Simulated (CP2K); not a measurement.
# CH6SeSi (SMILES C[Se][SiH3]): GFN1-xTB

Aim: the vertical ionisation energy of CH6SeSi at GFN1-xTB, from 2 runs. 

Program for the calculation: CP2K 2026.2.

4 further runs of the same task are left out: 4 set aside as unsound or not needed.

## 1. The molecule

CH6SeSi: 9 atoms, total charge 0, spin state singlet. As SMILES, `C[Se][SiH3]`. The shape is that of a PBE0-D4/def2-TZVP optimisation.

Bond lengths: C1–Se2 1.958 Å, Se2–Si3 2.266 Å, C1–H4 1.088 Å, C1–H5 1.088 Å, C1–H6 1.088 Å, Si3–H7 1.484 Å, Si3–H8 1.487 Å, Si3–H9 1.487 Å. Some angles: C1–Se2–Si3 96.6°, Se2–C1–H4 110.3°, Se2–C1–H5 106.4°, Se2–C1–H6 110.3°, Se2–Si3–H7 106.4°, Se2–Si3–H8 111.1°, Se2–Si3–H9 111.1°, H4–C1–H5 109.6°, H4–C1–H6 110.7°, H5–C1–H6 109.5°.

## 2. Energy and gradient at GFN1-xTB

Contents of calc.inp:

```
&GLOBAL
  PROJECT_NAME calc
  RUN_TYPE ENERGY_FORCE
  PRINT_LEVEL MEDIUM
&END

&FORCE_EVAL
  METHOD Quickstep
  &DFT
    CHARGE 0
    MULTIPLICITY 1
    &QS
      METHOD XTB
      EPS_DEFAULT 1.0E-10
      &XTB
        GFN_TYPE 1
        CHECK_ATOMIC_CHARGES F
      &END
    &END
    &POISSON
      PERIODIC NONE
      POISSON_SOLVER ANALYTIC
    &END
    &SCF
      SCF_GUESS ATOMIC
      EPS_SCF 1.0E-06
      MAX_SCF 80
      &DIAGONALIZATION
        ALGORITHM STANDARD
      &END
      &MIXING
        METHOD BROYDEN_MIXING
        ALPHA 0.3
        NBUFFER 8
      &END
    &END
    &PRINT
      &MOMENTS
        PERIODIC F
        REFERENCE COM
        MAX_MOMENT 1
      &END
      &MO ON
        ENERGIES T
        OCCUPATION_NUMBERS T
        NDIGITS 6
        &EACH
          QS_SCF 0
        &END
        ADD_LAST NUMERIC
      &END
      &HIRSHFELD OFF
      &END
    &END
  &END
  &SUBSYS
    &CELL
      ABC [angstrom] 15.3 15.7 16
      PERIODIC NONE
    &END
    &COORD
      C      6.613250     9.018050     6.816600
      Se     8.459650     8.473250     7.175100
      Si     7.989050     7.076950     8.897100
      H      6.013750     8.155450     6.532100
      H      6.656150     9.721450     5.987100
      H      6.188450     9.510050     7.689400
      H      9.286250     6.518350     9.351400
      H      7.084750     5.978550     8.463600
      H      7.329450     7.806350    10.012900
    &END
  &END
  &PRINT
    &FORCES ON
    &END
  &END
&END
```

The run is started by

```console
OMP_NUM_THREADS=1 cp2k.psmp calc.inp > calc.out
```

Output:

```text
CP2K| version string:                                       CP2K version 2026.2
[...]
 GLOBAL| Method name                                                        CP2K
[...]
 GLOBAL| Run type                                                   ENERGY_FORCE
[...]
                             - Atoms:                                          9
[...]
                             - Spherical basis functions:                     34
[...]
 Number of electrons:                                                         20
[...]
     1 NoMix/Diag. 0.30E+00    0.0     0.13849363       -10.5805381922 -1.06E+01
[...]
    26 Broy./Diag. 0.30E+00    0.0     0.00000023       -10.5850265457  5.87E-08
  *** SCF run converged in    26 steps ***
[...]
 TB_DIPOLE| Moment [Debye]         -0.13864383       0.64836432      -0.74407106
 TB_DIPOLE| Derivative [a.u.]       0.00000000       0.00000000       0.00000000
[...]
 ENERGY| Total FORCE_EVAL ( QS ) energy [hartree]            -10.585026564827787
 FORCES| Atomic forces [hartree/bohr]
 FORCES|   Atom     x               y               z               |f|
 FORCES|      1 -1.60168917E-03  1.11179434E-03 -1.08618277E-03   2.23187990E-03
 FORCES|      2 -2.94694339E-04 -1.21006751E-02  1.43315544E-02   1.87591747E-02
 FORCES|      3  2.94876018E-03  9.23302501E-03 -1.13731500E-02   1.49429742E-02
 FORCES|      4 -4.74902192E-04  3.25278375E-03  1.02971377E-03   3.44477063E-03
 FORCES|      5 -9.45689489E-05 -2.30250638E-03  2.68926665E-03   3.54155814E-03
 FORCES|      6 -1.10013818E-03 -1.39641212E-03 -2.90882902E-03   3.40904050E-03
 FORCES|      7 -1.09050134E-02  3.26330874E-03 -2.12578549E-03   1.15796142E-02
 FORCES|      8  6.76947373E-03  6.96404029E-03  6.07396437E-03   1.14549847E-02
 FORCES|      9  4.75277233E-03 -8.02535850E-03 -6.63055190E-03   1.14437512E-02
 FORCES| Sum    -1.19695920E-16 -2.15105711E-16  4.05925293E-16
 FORCES| Total atomic force                                       4.74734583E-16
[...]
```

Wall time 0.55 s (1 thread of Arm Neoverse N1, shared host); peak memory 0.15 GiB.

## 3. The doublet cation, same level

Contents of gas.inp:

```
&GLOBAL
    PROJECT gas
    RUN_TYPE ENERGY_FORCE
    PRINT_LEVEL MEDIUM
&END GLOBAL

&FORCE_EVAL
    METHOD QS
    &DFT
        CHARGE 1
        MULTIPLICITY 2
        LSD T
        &QS
            METHOD XTB
            EPS_DEFAULT 1.0E-10
            &XTB
                GFN_TYPE 1
                CHECK_ATOMIC_CHARGES F
            &END XTB
        &END QS
        &POISSON
            PERIODIC NONE
            POISSON_SOLVER ANALYTIC
        &END POISSON
        &SCF
            SCF_GUESS ATOMIC
            EPS_SCF 1.0E-06
            MAX_SCF 30
            &OT ON
                MINIMIZER DIIS
                PRECONDITIONER FULL_SINGLE_INVERSE
            &END OT
            &OUTER_SCF
                EPS_SCF 1.0E-06
                MAX_SCF 8
            &END OUTER_SCF
        &END SCF
        &PRINT
            &MOMENTS
                PERIODIC F
                REFERENCE COM
                MAX_MOMENT 1
            &END MOMENTS
            &MO_CUBES
                NLUMO 3
                NHOMO -1
                WRITE_CUBE F
            &END MO_CUBES
            &HIRSHFELD OFF
            &END HIRSHFELD
        &END PRINT
    &END DFT
    &SUBSYS
        &CELL
            ABC [angstrom] 15.3 15.7 16
            PERIODIC NONE
        &END CELL
        &COORD
            C      6.613250     9.018050     6.816600
            Se     8.459650     8.473250     7.175100
            Si     7.989050     7.076950     8.897100
            H      6.013750     8.155450     6.532100
            H      6.656150     9.721450     5.987100
            H      6.188450     9.510050     7.689400
            H      9.286250     6.518350     9.351400
            H      7.084750     5.978550     8.463600
            H      7.329450     7.806350    10.012900
        &END COORD
    &END SUBSYS
    &PRINT
        &FORCES ON
        &END FORCES
    &END PRINT
&END FORCE_EVAL
```

The run is started by

```console
OMP_NUM_THREADS=1 cp2k.psmp -i gas.inp > gas.out 2>&1
```

Output:

```text
CP2K| version string:                                       CP2K version 2026.2
[...]
 GLOBAL| Method name                                                        CP2K
[...]
 GLOBAL| Run type                                                   ENERGY_FORCE
[...]
                             - Atoms:                                          9
[...]
                             - Spherical basis functions:                     34
[...]
 Number of electrons:                                                         10
[...]
     1 OT DIIS     0.80E-01    0.0     0.06152102        -9.9287105895 -9.93E+00
[...]
     3 OT DIIS     0.80E-01    0.0     0.00000090       -10.0551977857 -4.16E-10
  *** SCF run converged in     3 steps ***
[...]
 TB_DIPOLE| Moment [Debye]         -2.47231045      -0.91158005       1.46078305
 TB_DIPOLE| Derivative [a.u.]       0.00000000       0.00000000       0.00000000
[...]
 ENERGY| Total FORCE_EVAL ( QS ) energy [hartree]            -10.055197785858972
 FORCES| Atomic forces [hartree/bohr]
 FORCES|   Atom     x               y               z               |f|
 FORCES|      1  5.84548190E-03  4.26185368E-03 -5.82056474E-03   9.28504331E-03
 FORCES|      2 -7.18201930E-03  2.88252062E-03 -2.30446578E-03   8.07470673E-03
 FORCES|      3  5.35709292E-03 -1.22943106E-02  1.36104357E-02   1.91073933E-02
 FORCES|      4 -3.36729330E-04  1.26504298E-03  2.31299794E-03   2.65775843E-03
 FORCES|      5 -9.02722021E-04 -1.65776449E-03  2.01663447E-03   2.76222822E-03
 FORCES|      6 -8.47378701E-04 -2.43286431E-03 -7.73071120E-04   2.68970600E-03
 FORCES|      7 -7.32896879E-03  3.01744823E-03 -2.38208328E-03   8.27605571E-03
 FORCES|      8  3.26392724E-03  6.77797411E-03  3.06448885E-04   7.52914769E-03
 FORCES|      9  2.13131607E-03 -1.81990026E-03 -6.96633209E-03   7.50894985E-03
 FORCES| Sum    -1.52221985E-16  1.25550612E-16  6.41847686E-17
 FORCES| Total atomic force                                       2.07494996E-16
[...]
```

Run time: 1.3 s. Hardware: 1 thread of Arm Neoverse N1, shared host; peak memory 0.15 GiB.

## 4. Summary of results

Level: GFN1-xTB.

| quantity | value |
| --- | --- |
| singlet CH6SeSi: total energy | -10.58503 Eh |
| singlet CH6SeSi: dipole moment (from atomic charges alone) | 1.00 D |
| singlet CH6SeSi: HOMO energy | -10.93 eV |
| singlet CH6SeSi: dispersion energy | -7.55 kJ/mol |
| singlet CH6SeSi: largest force on an atom | 0.965 eV/Å |
| doublet cation: total energy | -10.05520 Eh |
| doublet cation: HOMO energy (highest over α and β) | -17.74 eV |
| doublet cation: dispersion energy | -7.55 kJ/mol |
| doublet cation: largest force on an atom | 0.983 eV/Å |
| vertical ionisation energy (to the doublet cation) | 14.417 eV |

Removing an electron at fixed nuclei costs 14.42 eV (332 kcal/mol). The largest force (singlet CH6SeSi) is 0.96 eV/Å: the shape isn't a stationary point for this species at this level. No empirical shift is applied, and without it xTB methods put this difference several eV too high. The dipole (singlet CH6SeSi) comes from point charges on the atoms alone, without atomic dipoles, so it is partial.
